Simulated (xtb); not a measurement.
**GaSiN2H5O (SMILES [NH2][Ga]1[NH][SiH2][O]1): GFN1-xTB**

Wanted: a structure relaxation of GaSiN2H5O. 

The calculation is run with xtb 6.7.1.

5 further runs of the same task are left out: 5 set aside as unsound or not needed.

### 1 Starting point

The species is GaSiN2H5O (10 atoms), meant as a singlet with charge 0. SMILES: `[NH2][Ga]1[NH][SiH2][O]1`. All atoms were displaced at random from a relaxed shape. The run starts from this shape.

Bond lengths: N1–Ga2 1.883 Å, Ga2–N3 1.944 Å, N3–Si4 1.792 Å, Ga2–O5 1.914 Å, Si4–O5 1.546 Å, N1–H6 0.985 Å, N1–H7 0.930 Å, N3–H8 1.035 Å, Si4–H9 1.383 Å, Si4–H10 1.481 Å. Some angles: N1–Ga2–N3 151.5°, N1–Ga2–O5 130.2°, N3–Ga2–O5 77.2°, Ga2–N3–Si4 90.7°, N3–Si4–O5 92.0°, Ga2–O5–Si4 100.0°, Ga2–N1–H6 103.6°, Ga2–N1–H7 114.3°, Ga2–N3–H8 128.2°, Si4–N3–H8 131.6°.

### 2 A structure relaxation at GFN1-xTB

Input file mol.xyz:

```xyz
10

N     -1.83950     0.99676    -1.66071
Ga    -0.65506     0.26366    -0.39300
N     -0.04573    -1.20370     0.72782
Si     1.53526    -0.39437     0.96838
O      1.09497     0.83107     0.13409
H     -1.63105     1.95897    -1.64345
H     -2.73570     0.80964    -1.49921
H     -0.30438    -2.20458     0.66924
H      1.67605    -0.18569     2.32863
H      2.66222    -1.04090     0.25840
```

Command:

```
$ xtb mol.xyz --opt lax --uhf 0 --gfn 1 > mol.out
```

What it wrote:

```text
* xtb version 6.7.1
[...]
          :  # basis functions                  42          :
[...]
          :  # electrons                        28          :
[...]
          :  Hamiltonian                  GFN1-xTB          :
[...]
          :  net charge                          0          :
          :  unpaired electrons                  0          :
[...]
   *** convergence criteria satisfied after 12 iterations ***
[...]
   *** GEOMETRY OPTIMIZATION CONVERGED AFTER 11 ITERATIONS ***
[...]
   *** convergence criteria satisfied after 3 iterations ***
[...]
         ::                     SUMMARY                     ::
         :::::::::::::::::::::::::::::::::::::::::::::::::::::
         :: total energy             -17.076366420728 Eh    ::
         :: gradient norm              0.002165512774 Eh/a0 ::
         :: HOMO-LUMO gap              3.786761338455 eV    ::
         ::.................................................::
         :: SCC energy               -17.192442323501 Eh    ::
         :: -> electrostatic           0.092705015146 Eh    ::
         :: repulsion energy           0.119192582868 Eh    ::
         :: dispersion energy         -0.003116680095 Eh    ::
         :: halogen bond corr.         0.000000000000 Eh    ::
         :: add. restraining           0.000000000000 Eh    ::
         :: total charge              -0.000000000000 e     ::
         :::::::::::::::::::::::::::::::::::::::::::::::::::::
[...]
        14        2.0000           -0.3827537             -10.4153 (HOMO)
        15                         -0.2435928              -6.6285 (LUMO)
[...]
     #   Z sym  total        # sym  WBO       # sym  WBO       # sym  WBO
 ---------------------------------------------------------------------------
     1   7 N    3.136 --     2 Ga   1.064     7 H    0.931     6 H    0.919
                             3 N    0.149
     2  31 Ga   3.148 --     1 N    1.064     3 N    0.977     5 O    0.715
                             4 Si   0.267
     3   7 N    3.292 --     4 Si   1.143     2 Ga   0.977     8 H    0.913
                             1 N    0.149
     4  14 Si   4.736 --     5 O    1.464     3 N    1.143    10 H    0.913
                             9 H    0.912     2 Ga   0.267
     5   8 O    2.336 --     4 Si   1.464     2 Ga   0.715
     6   1 H    0.959 --     1 N    0.919
     7   1 H    0.965 --     1 N    0.931
     8   1 H    0.962 --     3 N    0.913
     9   1 H    0.990 --     4 Si   0.912
[...]
          | TOTAL ENERGY              -17.076366420728 Eh   |
          | GRADIENT NORM               0.002165512774 Eh/α |
          | HOMO-LUMO GAP               3.786761338455 eV   |
           -------------------------------------------------
[...]
```

Standard error:

```text
normal termination of xtb
```

It also wrote xtbopt.xyz:

```text
10
 energy: -17.076366420728 gnorm: 0.002165512774 xtb: 6.7.1
N           -1.71877304287445        0.98505140721548       -1.63947652691152
Ga          -0.73766859978217        0.13895359545551       -0.30298345012079
N            0.01604089524720       -1.34926267893496        0.57532144210181
Si           1.47712393741285       -0.38332910104928        0.88173671445053
O            0.98206939206311        0.95737752720348        0.10583601815698
H           -1.52614195672150        1.97976556740330       -1.59139958505765
H           -2.72284401469813        0.87237033973497       -1.57422242426187
H           -0.37766283363353       -2.22869734253478        0.86596620518770
H            1.71703057457931       -0.15527748103688        2.29984421732825
H            2.64790564840730       -0.98609183345684        0.26956738912658
```

It took 0.32 s on 1 thread of Intel Xeon at 2.50GHz (Skylake/Cascade Lake), shared host.

Steps, from the record of the run:

```tsv
step	energy from the first frame kept (eV)
0	0.0000
1	-0.4810
2	-0.5832
3	-0.6034
4	-0.6132
5	-0.6193
6	-0.6239
7	-0.6271
8	-0.6285
9	-0.6291
10	-0.6294
```

After the run. Bond lengths: N1–Ga2 1.861 Å, Ga2–N3 1.885 Å, N3–Si4 1.778 Å, Ga2–O5 1.948 Å, Si4–O5 1.626 Å, N1–H6 1.014 Å, N1–H7 1.012 Å, N3–H8 1.006 Å, Si4–H9 1.456 Å, Si4–H10 1.452 Å. Some angles: N1–Ga2–N3 154.7°, N1–Ga2–O5 115.2°, N3–Ga2–O5 83.2°, Ga2–N3–Si4 88.9°, N3–Si4–O5 96.6°, Ga2–O5–Si4 91.3°, Ga2–N1–H6 108.2°, Ga2–N1–H7 115.2°, Ga2–N3–H8 131.9°, Si4–N3–H8 138.3°.

### 3 Outcome

At GFN1-xTB:

| quantity | value |
| --- | --- |
| total energy at the end | -17.07637 Eh |
| dipole moment | 5.71 D |
| HOMO energy | -10.42 eV |
| LUMO energy | -6.63 eV |
| HOMO–LUMO gap | 3.79 eV |
| dispersion energy | -8.18 kJ/mol |

At the final geometry: Bond lengths: N1–Ga2 1.861 Å, Ga2–N3 1.885 Å, N3–Si4 1.778 Å, Ga2–O5 1.948 Å, Si4–O5 1.626 Å, N1–H6 1.014 Å, N1–H7 1.012 Å, N3–H8 1.006 Å, Si4–H9 1.456 Å, Si4–H10 1.452 Å. Some angles: N1–Ga2–N3 154.7°, N1–Ga2–O5 115.2°, N3–Ga2–O5 83.2°, Ga2–N3–Si4 88.9°, N3–Si4–O5 96.6°, Ga2–O5–Si4 91.3°, Ga2–N1–H6 108.2°, Ga2–N1–H7 115.2°, Ga2–N3–H8 131.9°, Si4–N3–H8 138.3°. The optimisation took 11 steps and changed the energy by -0.629 eV.
